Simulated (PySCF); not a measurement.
# C5H5Li (LiCp): the cost of one run

Programs: PySCF 2.14.0, with routines of our own; each step states its level. All values are computed. Atoms count from 0.

## Step 1: The system as given

11 atoms, charge 0, multiplicity 1; geometry from: GFN2-xTB.

## Step 2: Magnetic properties: GIAO PBE0/def2-SVP

The job: settings as JSON, then the geometry in Å.

```
{"job": {"kind": "mag", "xc": "PBE0", "basis": "def2-SVP"}, "charge": 0, "multiplicity": 1}
Li    -0.027300     0.021220    -1.730190
C     -0.904080     0.780190     0.118860
C      0.464840     1.101710     0.099880
C      1.193320    -0.101010     0.073860
C      0.274470    -1.165750     0.075950
C     -1.021610    -0.621090     0.104150
H     -1.710760     1.476620     0.296770
H      0.881920     2.084990     0.262140
H      2.260990    -0.191820     0.213050
H      0.521430    -2.208220     0.215630
H     -1.933210    -1.176830     0.269910
```

With the program's defaults for keys left out, this is: GIAO PBE0/def2-SVP magnetisability, rotational g tensor and spin-rotation constants, non-relativistic, gas phase.

The run is started by

```sh
$ OMP_NUM_THREADS=1 python excited_run.py task.json out
```

The driver reads the jobs from task.json and runs them one after another.

Q: Estimate the wall time and peak memory of this first job on 1 thread of Arm Neoverse V1, shared host.

About 10 s, with a peak of 0.46 GiB.
